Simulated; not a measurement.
**GeH6OSi (built from SMILES O[SiH3].[GeH2]): search for a transition state**

Aim: find the saddle point of a insertion of a carbenoid that is to form Ge1–H2, Ge1–O3 and break H2–O3, prove it by its vibrations, and relax downhill on both sides to see what it joins.

Method: PBE0-D4, def2-SVP first, then def2-TZVP; program: unnamed code, Gaussian basis.

21 further runs of the same task are left out: 21 set aside as unsound or not needed.

### 1 Starting geometry

The guess: 9 atoms, charge 0, spin multiplicity 1.

Atoms are counted from 1 here; the program's logs count them from 0.

Bond lengths: Ge1–H2 1.670 Å, Ge1–H5 1.630 Å, Ge1–H6 1.761 Å, O3–Si4 1.611 Å, Si4–H7 1.461 Å, Si4–H8 1.468 Å, Si4–H9 1.466 Å. Angles: H2–Ge1–H5 80.7°, H2–Ge1–H6 43.2°, H5–Ge1–H6 85.3°, O3–Si4–H7 103.3°, O3–Si4–H8 109.5°, O3–Si4–H9 108.9°, H7–Si4–H8 111.9°, H7–Si4–H9 113.0°, H8–Si4–H9 110.1°.

As a file:

```mol
GeH6OSi
  3D, bonds by distance, orders not assigned

  9  7  0  0  0  0  0  0  0  0999 V2000
   -0.6961   -2.1069    0.8850 Ge  0  0
   -0.4711   -0.4583    0.7447 H   0  0
    0.1630   -0.3398   -0.3507 O   0  0
    0.8658    1.0480   -0.7695 Si  0  0
   -2.1435   -1.6945    0.2593 H   0  0
   -0.8991   -0.6919    1.9136 H   0  0
    1.3373    0.7893   -2.1279 H   0  0
    1.9735    1.3326    0.1503 H   0  0
   -0.1299    2.1215   -0.7049 H   0  0
  1  2  8  0
  1  5  8  0
  1  6  8  0
  3  4  8  0
  4  7  8  0
  4  8  8  0
  4  9  8  0
M  END
```

Distances that are to change: Ge1–H2 1.67 Å, Ge1–O3 2.32 Å, H2–O3 1.27 Å.

### 2 Constrained relaxation of the guess

Contents of hold/in.yaml:

```yaml
crystal:
  periodic: [false, false, false]
  atoms:
    - {symbol: Ge, position_ang: [-0.696100, -2.106900, 0.885000]}
    - {symbol: H, position_ang: [-0.471100, -0.458300, 0.744700]}
    - {symbol: O, position_ang: [0.163000, -0.339800, -0.350700]}
    - {symbol: Si, position_ang: [0.865800, 1.048000, -0.769500]}
    - {symbol: H, position_ang: [-2.143500, -1.694500, 0.259300]}
    - {symbol: H, position_ang: [-0.899100, -0.691900, 1.913600]}
    - {symbol: H, position_ang: [1.337300, 0.789300, -2.127900]}
    - {symbol: H, position_ang: [1.973500, 1.332600, 0.150300]}
    - {symbol: H, position_ang: [-0.129900, 2.121500, -0.704900]}
basis:
  gaussian: {orbitals: def2-SVP}
hamiltonian: {xc: pbe0, dispersion: d4}
relax: {f_tol: 0.08, max_steps: 120, escape_saddle: false, constraints: [{distance: [0, 1]}, {distance: [0, 2]}, {distance: [1, 2]}]}
```

The command line of these runs was not kept.

The runs that follow: A starting Hessian; Saddle search in the small basis; Saddle search in triple zeta; Vibrations at the point found; Relaxing after a step of 0.30 Å one way along the mode; Relaxing after a step of 0.30 Å the other way along the mode.

Q: Predict the outcome of this session. Wanted: imaginary mode; barrier from the start side; barrier from the end side; energy of the step; pairs that change; zero-point energy at the saddle.

As calculated:

| quantity | value |
| --- | --- |
| imaginary mode | 1274i cm⁻¹ |
| barrier from the start side | 0.803 eV |
| barrier from the end side | 1.005 eV |
| energy of the step | -0.202 eV |
| pairs that change | H2–H6 formed, Ge1–H6 broken, H2–O3 broken |
| zero-point energy at the saddle | 1.349 eV |

The point has a single imaginary mode (1274i cm⁻¹), as a transition state must. The two relaxations don't end on the planned structures: the search found another step. At PBE0-D4/def2-TZVP the electronic barrier is 0.803 eV, about 31 kT at 298 K, and the step runs 0.202 eV downhill. The barrier is thin enough for tunnelling; the leading (Wigner) term alone is a factor of 2.6 at 298 K. A step off the saddle overshot and began above it in energy, so the link to its end is likely but not proven.

Timing: 98 of the runs behind this (inputs of 2 to 9 atoms) needed 0.1 to 83 s of wall time each (median 2.8 s), on 4 threads (processor not recorded). Among them: PBE0-D4/def2-TZVPP (5 runs, 2 to 9 atoms), 0.1 to 2.6 s each; PBE0-D4/def2-TZVP relaxation (2 runs, 2 to 7 atoms), 0.15 to 11 s each; PBE0-D4/def2-SVP (2 runs, 9 atoms), 18 to 45 s each; PBE0-D4/def2-TZVP (2 runs, 9 atoms), 34 to 83 s each; PBE0-D4/def2-TZVP vibrational analysis (5 runs, 2 to 9 atoms), 0.2 to 71 s each. Each time covers all that its run computed. The program was a development build.
